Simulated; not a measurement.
**LuZn2 (element-swapped structure): how the settings move a single-point run**

How sensitive is a single-point run of LuZn2 (element-swapped structure) to its settings? A reference run comes first, then three runs with altered input.

Program: an electronic-structure code. Level of theory: reference: DFT r2SCAN, plane waves, PAW, scalar-relativistic, no spin polarisation. These are calculated values, not measurements.

1 further run of the same task is left out (it didn't finish).

## Step 1: The starting structure

The structure is cubic, space group Fd-3m (No. 227). Conventional cell: a = 7.665 Å, b = 7.665 Å, c = 7.665 Å, α = 90.00°, β = 90.00°, γ = 90.00°. Lu (site symmetry -43m) has 12 Zn at 3.18 Å and 4 Lu at 3.32 Å as nearest neighbours. Around Zn (site symmetry -3m) lie 6 Zn at 2.71 Å.

As a file:

```cif
data_structure
_symmetry_space_group_name_H-M 'Fd-3m:1'
_symmetry_Int_Tables_number 227
_cell_length_a 7.6653
_cell_length_b 7.6653
_cell_length_c 7.6653
_cell_angle_alpha 90.000
_cell_angle_beta 90.000
_cell_angle_gamma 90.000
_cell_volume 450.40
loop_
_atom_site_label
_atom_site_type_symbol
_atom_site_symmetry_multiplicity
_atom_site_Wyckoff_symbol
_atom_site_fract_x
_atom_site_fract_y
_atom_site_fract_z
_atom_site_occupancy
Lu1 Lu 8 b 0.00000 0.00000 0.50000 1
Zn1 Zn 16 c 0.12500 0.12500 0.12500 1
```

## Step 2: Baseline

input.yaml reads:

```yaml
crystal:
  lattice:
    - [0.0, 3.832669, 3.832669]
    - [3.832669, 0.0, 3.832669]
    - [3.832669, 3.832669, 0.0]
  atoms:
    - { symbol: Lu, position: [0.0, 0.0, 0.0] }
    - { symbol: Lu, position: [0.25, 0.25, 0.25] }
    - { symbol: Zn, position: [0.625, 0.625, 0.625] }
    - { symbol: Zn, position: [0.125, 0.625, 0.625] }
    - { symbol: Zn, position: [0.625, 0.625, 0.125] }
    - { symbol: Zn, position: [0.625, 0.125, 0.625] }
  symmetry: { tolerance: 0.0003 }
kpoints:
  mp_grid: { grid: [4, 4, 4], shift: [0, 0, 0] }
magnetization:
  spin_polarized: false
scf:
  occupations: { method: fermi_dirac }
hamiltonian:
  pseudopotentials: { kind: paw }
  xc: r2scan
basis:
  ecutwfc: 500
output:
  forces: true
  stress: true
  eigenvalues: true
```

Started as:

```bash
dft run input.yaml --threads 1 --pin off --max-ram 2560MiB --backend cpu --events-out ev --progress --plain --runs-dir out
```

The log of the run:

```text
Warning: RAYON_NUM_THREADS=1 ignored (pool sized by the plan → 1); use --threads N
Engine: dft, x86_64-unknown-linux-gnu
Pseudopotentials: kind: paw
Pseudopotential: Lu, paw, valence charge 25, recommended cutoff 500 eV (meta_gga), Lu.paw
Pseudopotential: Zn, paw, valence charge 12, recommended cutoff 500 eV (meta_gga), Zn.paw
Functional definition: r2SCAN
  parameter k0 = 0.174
  parameter k1 = 0.065
  parameter a1 = 4.9479
  exchange = r2scan_x(k0 = k0, k1 = k1, a1 = a1)
  correlation = r2scan_c
Crystal: 6 atoms, lattice volume = 112.599 Å³
Basis set: ecut = 500 eV, 2837 PW (Γ), exchange–correlation on 160×160×160 points (64 copies of the dense FFT grid, shifted against one another)
Bands: 59, of which v1, the nominal top of the filled ones, is band 49 counted from 1 (48 counted from 0)
Symmetry: 48 space group operations
Space group: Fd-3m (ITA 227), of the structure as read, at distance tolerance 1.4e-3 Å
k-points: 8 of 64
Non-local potential: Lu, projectors of the file, l = 0: 3, l = 1: 2, l = 2: 2, l = 3: 3
Non-local potential: Zn, projectors of the file, l = 0: 2, l = 1: 2, l = 2: 3, l = 3: 1
PAW form: soft (Blöchl's): semilocal exchange-correlation on the pseudo side does not see the compensation charge
PAW frozen core: Lu, regenerated for the run's functional (the file was generated under x = pbe(κ = 0.804, μ = 0.2195149727645171), c = pbe(β = 0.06672455060314922))
PAW frozen core: Zn, regenerated for the run's functional (the file was generated under x = pbe(κ = 0.804, μ = 0.2195149727645171), c = pbe(β = 0.06672455060314922))
PAW one-centre angular grid: Lu, 974 points (default); XC on 160 Gauss nodes
PAW one-centre angular grid: Zn, 590 points (default); XC on 261 of its mesh's 2673 points in the sphere
Initial density: superposition of atomic densities (neutral atoms: chi_scale 0, normalization atom), corrected by the library's trained network
Initial wavefunctions: pseudopotential atomic-orbital guess
Functional: x = r2scan, c = r2scan; τ floored in thin density (d = 2e-4 eV/Å³)
SCF iter   1: F=—  HF=-42792.227963 eV  |F-HF|=—  |Δ(HF+E_count)|=         —  Δρ=1.79e-2  dr2=2.09e-1  dr2_τ=2.76e-2  ethr=1.77e-3  ⟨swp⟩=7.1  Hψ=2030  notcnv=0  defer=1
preconditioner: auto → Kerker (q_TF=auto, 2.666 Å⁻¹)  [metal: Δε(μ)=0.063 eV  Ē_g=12.265 eV  σ=0.100 eV  W_gap=0.15  n_scr=26 (ndim 8)  ℏωp=33.9 eV  f_vac=0.000  D(μ)=4.37/eV (n_scr^D=26)]
SCF iter   2: F=—  HF=-42792.203442 eV  |F-HF|=—  |Δ(HF+E_count)|=   2.45e-2  Δρ=5.51e-3  dr2=2.97e-2  dr2_τ=6.61e-3  ethr=2.14e-4  ⟨swp⟩=3.0  Hψ=1402  notcnv=0  defer=12
SCF iter   3: F=—  HF=-42792.171979 eV  |F-HF|=—  |Δ(HF+E_count)|=   3.15e-2  Δρ=3.90e-3  dr2=1.80e-2  dr2_τ=3.41e-4  ethr=3.03e-5  ⟨swp⟩=3.0  Hψ=1185  notcnv=0  defer=12
SCF iter   4: F=—  HF=-42792.169633 eV  |F-HF|=—  |Δ(HF+E_count)|=   2.35e-3  Δρ=2.21e-3  dr2=7.04e-3  dr2_τ=1.83e-4  ethr=1.83e-5  ⟨swp⟩=2.1  Hψ=889  notcnv=0  defer=12
SCF iter   5: F=—  HF=-42792.168141 eV  |F-HF|=—  |Δ(HF+E_count)|=   1.49e-3  Δρ=8.75e-4  dr2=8.94e-4  dr2_τ=1.42e-5  ethr=7.18e-6  ⟨swp⟩=2.0  Hψ=806  notcnv=0  defer=12
SCF iter   6: F=—  HF=-42792.168391 eV  |F-HF|=—  |Δ(HF+E_count)|=   2.50e-4  Δρ=3.88e-4  dr2=2.75e-4  dr2_τ=1.63e-6  ethr=9.12e-7  ⟨swp⟩=2.0  Hψ=846  notcnv=0  defer=12
SCF iter   7: F=—  HF=-42792.168364 eV  |F-HF|=—  |Δ(HF+E_count)|=   2.72e-5  Δρ=1.82e-4  dr2=4.20e-5  dr2_τ=3.87e-7  ethr=2.81e-7  ⟨swp⟩=2.1  Hψ=755  notcnv=0  defer=12
SCF iter   8: F=—  HF=-42792.168377 eV  |F-HF|=—  |Δ(HF+E_count)|=   1.28e-5  Δρ=3.09e-5  dr2=7.78e-7  dr2_τ=2.95e-8  ethr=4.29e-8  ⟨swp⟩=2.2  Hψ=860  notcnv=0  defer=12
SCF iter   9: F=—  HF=-42792.168377 eV  |F-HF|=—  |Δ(HF+E_count)|=   1.10e-7  Δρ=7.12e-6  dr2=3.32e-8  dr2_τ=1.03e-8  ethr=1.02e-10  ⟨swp⟩=11.8  Hψ=3501  notcnv=0
SCF iter  10: F=-42792.168377 eV  HF=-42792.168377 eV  |F-HF|=1.31e-9  |Δ(HF+E_count)|=   5.57e-9  Δρ=1.99e-6  dr2=2.94e-9  dr2_τ=1.66e-10  ethr=3.38e-11  ⟨swp⟩=5.0  Hψ=2078  notcnv=0
SCF 1 converged in 10 iterations: F = -42792.168377 eV  dr2 = 2.94e-9
SCF converged after 10 iterations
Free energy (F): -42792.168377 eV
Harris-Foulkes:  -42792.168377 eV  (|F-HF|=1.31e-9)
Internal energy: -42792.034645 eV  (E = F + TS)
E sigma→0 (E₀):  -42792.101511 eV
Entropy (-TS):   -0.133732 eV (-22.289 meV/atom)
Fermi energy:    12.983061 eV
--- Per-component energies (eV) ---
  E_band       = 212.883610
  E_kinetic    = 1359.371853
  E_local      = -19216.930482  (includes V_loc(G=0)·N_el)
  E_nonlocal   = 3587.675398
  E_hartree    = 8061.188396
  E_xc         = -928.036480
  E_vxc        = -804.827713  (∫ρ·V_xc dr)
  E_paw        = -22145.873076  (= ΣΔE_a)
  E_vpaw       = -879.787314  (= ΣTr[D̂ρ^β])
  E_aug_tail   = -0.000162  (compensation charges beyond the density's cutoff)
  E_vtau       = 45.006604  (kinetic-family band-sum trace: ∫τ·v_τ [+ j·A + Jᵃ·Aᵃ] dr)
  E_ewald      = -13510.054663
  E_core_change = 0.624571  (= ΣΔE_core)
  E_smearing   = -0.133732  (= −TS)
  E_closure    = -0.000000  (closes the sum)
  Σ components = -42792.168377   (vs F -42792.168377, Δ=0.00e0)
--- Forces (eV/Å), atoms counted from 1 ---
  atom   1  Lu     0.00000000     0.00000000    -0.00000000
  atom   2  Lu    -0.00000000     0.00000000     0.00000000
  atom   3  Zn     0.00000000    -0.00000000    -0.00000000
  atom   4  Zn     0.00000000    -0.00000000    -0.00000000
  atom   5  Zn     0.00000000    -0.00000000    -0.00000000
  atom   6  Zn     0.00000000    -0.00000000     0.00000000
  max |Σ_I F_I| component: 3.47e-18 eV/Å
--- Stress (GPa, compression-positive) ---
       -4.141827       0.000000      -0.000000
        0.000000      -4.141827       0.000000
       -0.000000      -0.000000      -4.141827
  P = ⅓ Tr σ = -4.1418 GPa (-41.418 kbar)
--- Band table (eV; the first three rows and the last of 8) ---
  k-point 0: bands = ["-45.1451", "-45.1109", "-15.2638", "-15.2638", "-15.2638", "-15.0721", "-15.0721", "-15.0721", "3.5482", "4.8609", "5.0170", "5.0170", "5.0170", "5.2308", "5.2308", "5.3860", "5.3860", "5.3860", "5.8404", "5.8404", "5.8404", "5.8632", "5.8632", "5.8632", "5.8689", "5.8689", "6.2144", "6.2144", "6.2144", "7.6717", "7.6910", "7.6910", "7.6910", "7.7104", "7.7104", "7.7104", "7.7344", "7.7353", "7.7353", "7.7353", "7.7511", "7.7511", "7.7511", "10.9684", "11.3427", "11.3427", "11.3427", "11.5199", "11.5199", "11.9425", "11.9425", "11.9425", "15.3267", "16.9042", "16.9042", "16.9042", "18.0229", "18.0229", "19.5164"]
  k-point 1: bands = ["-45.1415", "-45.1145", "-15.2754", "-15.2754", "-15.2638", "-15.0756", "-15.0605", "-15.0605", "4.0254", "5.0366", "5.0644", "5.0971", "5.0971", "5.2849", "5.2849", "5.3676", "5.4403", "5.4403", "5.7321", "5.7644", "5.7644", "5.8354", "5.8515", "5.8515", "5.8572", "5.8572", "6.0424", "6.0424", "6.2143", "7.6724", "7.6762", "7.6939", "7.6939", "7.6956", "7.7141", "7.7141", "7.7302", "7.7302", "7.7322", "7.7447", "7.7466", "7.7466", "7.7489", "8.6098", "10.7284", "10.7284", "10.8398", "11.7807", "11.7807", "12.9724", "12.9724", "13.8907", "16.1349", "16.9198", "17.1267", "17.1267", "17.4239", "17.4239", "18.4559"]
  k-point 2: bands = ["-45.1365", "-45.1195", "-15.2858", "-15.2858", "-15.2653", "-15.0775", "-15.0501", "-15.0501", "4.5753", "5.1614", "5.1614", "5.1659", "5.2948", "5.4520", "5.4520", "5.5083", "5.5576", "5.5576", "5.6408", "5.6408", "5.7076", "5.7076", "5.8304", "5.8518", "5.8518", "5.8856", "5.8856", "6.0290", "6.2143", "6.3695", "7.6811", "7.7000", "7.7000", "7.7005", "7.7061", "7.7061", "7.7155", "7.7225", "7.7307", "7.7307", "7.7457", "7.7461", "7.7461", "7.7464", "10.4373", "10.4373", "10.8324", "12.2344", "12.2344", "13.4139", "13.4854", "13.4854", "16.4799", "16.4799", "17.3963", "18.0030", "18.0030", "18.1878", "18.1878"]
  k-point 7: bands = ["-45.1280", "-45.1280", "-15.3099", "-15.3099", "-15.1704", "-15.1704", "-15.0281", "-15.0281", "5.0698", "5.0698", "5.2343", "5.2343", "5.3732", "5.3732", "5.4088", "5.4088", "5.5627", "5.5627", "5.6234", "5.6234", "5.6771", "5.6771", "5.7947", "5.7947", "5.8289", "5.8289", "5.9203", "5.9203", "6.7295", "6.7295", "7.6886", "7.6886", "7.7028", "7.7028", "7.7103", "7.7103", "7.7222", "7.7222", "7.7253", "7.7253", "7.7450", "7.7450", "7.7472", "7.7472", "8.7434", "8.7434", "12.2939", "12.2939", "13.0328", "13.0328", "14.4673", "14.4673", "15.6529", "15.6529", "16.4564", "16.4564", "18.2424", "18.2424", "18.9395"]
```

Run time: 6.8 s. Hardware: 1 thread of Intel Xeon 6975P-C (Granite Rapids), shared host; peak memory 0.72 GiB.

## Step 3: Changed: symmetry.detect false, occupations.width 0.025, preconditioner local_kerker, tolerance left out

Changes to input.yaml since step 2:

```diff
@@ -12,3 +12,3 @@
     - { symbol: Zn, position: [0.625, 0.125, 0.625] }
-  symmetry: { tolerance: 0.0003 }
+  symmetry: { detect: false }
 kpoints:
@@ -18,3 +18,4 @@
 scf:
-  occupations: { method: fermi_dirac }
+  occupations: { method: fermi_dirac, width: 0.025 }
+  mixing: { preconditioner: local_kerker }
 hamiltonian:
```

Started as:

```bash
dft run input.yaml --threads 1 --pin off --max-ram 2560MiB --backend cpu --events-out ev --progress --plain --runs-dir out
```

The log of the run:

```text
Warning: RAYON_NUM_THREADS=1 ignored (pool sized by the plan → 1); use --threads N
[... 10 set-up lines as earlier in the session ...]
Crystal: 6 atoms, lattice volume = 112.599 Å³
Basis set: ecut = 500 eV, 2837 PW (Γ), exchange–correlation on 160×160×160 points (64 copies of the dense FFT grid, shifted against one another)
Bands: 59, of which v1, the nominal top of the filled ones, is band 49 counted from 1 (48 counted from 0)
Symmetry: 1 space group operations
k-points: 36 of 64 (time reversal used)
[... 10 set-up lines as earlier in the session ...]
SCF iter   1: F=—  HF=-42792.148579 eV  |F-HF|=—  |Δ(HF+E_count)|=         —  Δρ=1.79e-2  dr2=2.10e-1  dr2_τ=2.73e-2  ethr=1.77e-3  ⟨swp⟩=6.5  Hψ=8755  notcnv=0  defer=3
SCF iter   2: F=—  HF=-42792.125284 eV  |F-HF|=—  |Δ(HF+E_count)|=   2.33e-2  Δρ=5.50e-3  dr2=2.40e-2  dr2_τ=6.57e-3  ethr=2.14e-4  ⟨swp⟩=3.4  Hψ=6145  notcnv=0  defer=121
SCF iter   3: F=—  HF=-42792.094450 eV  |F-HF|=—  |Δ(HF+E_count)|=   3.08e-2  Δρ=3.73e-3  dr2=1.19e-2  dr2_τ=3.38e-4  ethr=2.44e-5  ⟨swp⟩=3.5  Hψ=5302  notcnv=0  defer=85
automatic band count: iteration 3 solves 58 bands in place of 59: the levels show a gap, and the empty bands left out lie too high to hold charge; the band table lists the bands solved (type scf.n_extra_bands for more)
SCF iter   4: F=—  HF=-42792.093368 eV  |F-HF|=—  |Δ(HF+E_count)|=   1.08e-3  Δρ=1.96e-3  dr2=2.83e-3  dr2_τ=1.40e-4  ethr=1.21e-5  ⟨swp⟩=7.2  Hψ=6414  notcnv=0  defer=109
automatic band count: iteration 4 solves 59 bands in place of 58: the levels no longer show a gap clear of their residuals, so the SCF keeps every band
SCF iter   5: F=—  HF=-42792.092461 eV  |F-HF|=—  |Δ(HF+E_count)|=   9.07e-4  Δρ=4.76e-4  dr2=1.20e-4  dr2_τ=6.05e-6  ethr=2.89e-6  ⟨swp⟩=2.2  Hψ=4233  notcnv=0  defer=121
SCF iter   6: F=—  HF=-42792.092671 eV  |F-HF|=—  |Δ(HF+E_count)|=   2.10e-4  Δρ=2.50e-4  dr2=6.54e-5  dr2_τ=9.86e-7  ethr=1.22e-7  ⟨swp⟩=3.0  Hψ=4921  notcnv=0  defer=121
SCF iter   7: F=—  HF=-42792.092689 eV  |F-HF|=—  |Δ(HF+E_count)|=   1.83e-5  Δρ=1.20e-4  dr2=1.26e-5  dr2_τ=2.34e-7  ethr=6.67e-8  ⟨swp⟩=2.0  Hψ=3460  notcnv=0  defer=121
SCF iter   8: F=—  HF=-42792.092692 eV  |F-HF|=—  |Δ(HF+E_count)|=   3.09e-6  Δρ=3.90e-5  dr2=1.22e-6  dr2_τ=1.59e-8  ethr=1.28e-8  ⟨swp⟩=2.4  Hψ=3782  notcnv=0  defer=121
SCF iter   9: F=—  HF=-42792.092693 eV  |F-HF|=—  |Δ(HF+E_count)|=   2.83e-7  Δρ=1.28e-5  dr2=1.32e-7  dr2_τ=1.81e-8  ethr=1.25e-9  ⟨swp⟩=3.3  Hψ=5316  notcnv=0  defer=121
SCF iter  10: F=-42792.092693 eV  HF=-42792.092693 eV  |F-HF|=4.44e-9  |Δ(HF+E_count)|=   2.23e-7  Δρ=2.07e-6  dr2=2.37e-9  dr2_τ=8.25e-10  ethr=1.02e-10  ⟨swp⟩=12.1  Hψ=13705  notcnv=0
SCF 1 converged in 10 iterations: F = -42792.092693 eV  dr2 = 2.37e-9
SCF converged after 10 iterations
Free energy (F): -42792.092693 eV
Harris-Foulkes:  -42792.092693 eV  (|F-HF|=4.44e-9)
Internal energy: -42792.077528 eV  (E = F + TS)
E sigma→0 (E₀):  -42792.085110 eV
Entropy (-TS):   -0.015165 eV (-2.527 meV/atom)
Fermi energy:    12.969211 eV
--- Per-component energies (eV) ---
  E_band       = 212.720637
  E_kinetic    = 1359.203891
  E_local      = -19216.749335  (includes V_loc(G=0)·N_el)
  E_nonlocal   = 3587.735591
  E_hartree    = 8061.062848
  E_xc         = -928.018321
  E_vxc        = -804.809699  (∫ρ·V_xc dr)
  E_paw        = -22145.881948  (= ΣΔE_a)
  E_vpaw       = -879.791055  (= ΣTr[D̂ρ^β])
  E_aug_tail   = -0.000162  (compensation charges beyond the density's cutoff)
  E_vtau       = 45.006858  (kinetic-family band-sum trace: ∫τ·v_τ [+ j·A + Jᵃ·Aᵃ] dr)
  E_ewald      = -13510.054663
  E_core_change = 0.624571  (= ΣΔE_core)
  E_smearing   = -0.015165  (= −TS)
  E_closure    = 0.000000  (closes the sum)
  Σ components = -42792.092693   (vs F -42792.092693, Δ=0.00e0)
--- Forces (eV/Å), atoms counted from 1 ---
  atom   1  Lu    -0.00000103     0.00000062    -0.00000021
  atom   2  Lu     0.00000098     0.00000023    -0.00000016
  atom   3  Zn    -0.00000005    -0.00000027     0.00000008
  atom   4  Zn     0.00000007     0.00000028    -0.00000006
  atom   5  Zn     0.00000005     0.00000028     0.00000018
  atom   6  Zn     0.00000006    -0.00000011    -0.00000005
  max |Σ_I F_I| component: 1.04e-6 eV/Å
--- Stress (GPa, compression-positive) ---
       -4.406664      -0.000001       0.000001
       -0.000001      -4.406665       0.000002
        0.000001       0.000002      -4.406663
  P = ⅓ Tr σ = -4.4067 GPa (-44.067 kbar)
--- Band table (eV; the first three rows and the last of 36) ---
  k-point 0: bands = ["-45.1486", "-45.1145", "-15.2677", "-15.2677", "-15.2677", "-15.0765", "-15.0765", "-15.0765", "3.5495", "4.8612", "5.0176", "5.0176", "5.0176", "5.2320", "5.2320", "5.3887", "5.3887", "5.3887", "5.8426", "5.8426", "5.8426", "5.8630", "5.8630", "5.8630", "5.8706", "5.8706", "6.2150", "6.2150", "6.2150", "7.6667", "7.6867", "7.6867", "7.6867", "7.7069", "7.7069", "7.7069", "7.7292", "7.7316", "7.7316", "7.7316", "7.7466", "7.7466", "7.7466", "10.9685", "11.3444", "11.3444", "11.3444", "11.5149", "11.5149", "11.9466", "11.9466", "11.9466", "15.3302", "16.9114", "16.9114", "16.9114", "18.0079", "18.0079", "19.5159"]
  k-point 1: bands = ["-45.1450", "-45.1181", "-15.2792", "-15.2792", "-15.2677", "-15.0800", "-15.0650", "-15.0650", "4.0262", "5.0374", "5.0649", "5.0976", "5.0976", "5.2861", "5.2861", "5.3703", "5.4429", "5.4429", "5.7318", "5.7663", "5.7663", "5.8376", "5.8527", "5.8527", "5.8578", "5.8578", "6.0431", "6.0431", "6.2150", "7.6686", "7.6713", "7.6897", "7.6897", "7.6912", "7.7103", "7.7103", "7.7262", "7.7262", "7.7285", "7.7399", "7.7426", "7.7426", "7.7445", "8.6116", "10.7275", "10.7275", "10.8413", "11.7799", "11.7799", "12.9771", "12.9771", "13.8962", "16.1365", "16.9216", "17.1299", "17.1299", "17.4159", "17.4159", "18.4493"]
  k-point 2: bands = ["-45.1401", "-45.1231", "-15.2897", "-15.2897", "-15.2693", "-15.0818", "-15.0546", "-15.0546", "4.5750", "5.1621", "5.1621", "5.1667", "5.2969", "5.4539", "5.4539", "5.5079", "5.5581", "5.5581", "5.6434", "5.6434", "5.7094", "5.7094", "5.8326", "5.8518", "5.8518", "5.8867", "5.8867", "6.0309", "6.2149", "6.3717", "7.6766", "7.6960", "7.6960", "7.6962", "7.7019", "7.7019", "7.7115", "7.7185", "7.7267", "7.7267", "7.7410", "7.7420", "7.7424", "7.7424", "10.4362", "10.4362", "10.8336", "12.2340", "12.2340", "13.4197", "13.4924", "13.4924", "16.4770", "16.4770", "17.3987", "18.0001", "18.0001", "18.1768", "18.1768"]
  k-point 35: bands = ["-45.1401", "-45.1231", "-15.2897", "-15.2897", "-15.2693", "-15.0818", "-15.0546", "-15.0546", "4.5750", "5.1621", "5.1621", "5.1667", "5.2969", "5.4539", "5.4539", "5.5079", "5.5581", "5.5581", "5.6434", "5.6434", "5.7094", "5.7094", "5.8326", "5.8518", "5.8518", "5.8867", "5.8868", "6.0309", "6.2149", "6.3717", "7.6766", "7.6960", "7.6960", "7.6962", "7.7019", "7.7019", "7.7115", "7.7185", "7.7267", "7.7267", "7.7410", "7.7420", "7.7424", "7.7424", "10.4362", "10.4362", "10.8336", "12.2340", "12.2340", "13.4197", "13.4924", "13.4924", "16.4770", "16.4770", "17.3987", "18.0001", "18.0001", "18.1768", "18.1768"]
```

Run time: 36 s. Hardware: 1 thread of Intel Xeon 6975P-C (Granite Rapids), shared host; peak memory 0.75 GiB.

Changing the use of symmetry, smearing and mixing moves the energy by +2.7 meV/atom (σ→0 values). Cost: 36 s against 6.8 s.

[end of part 1 of 2]
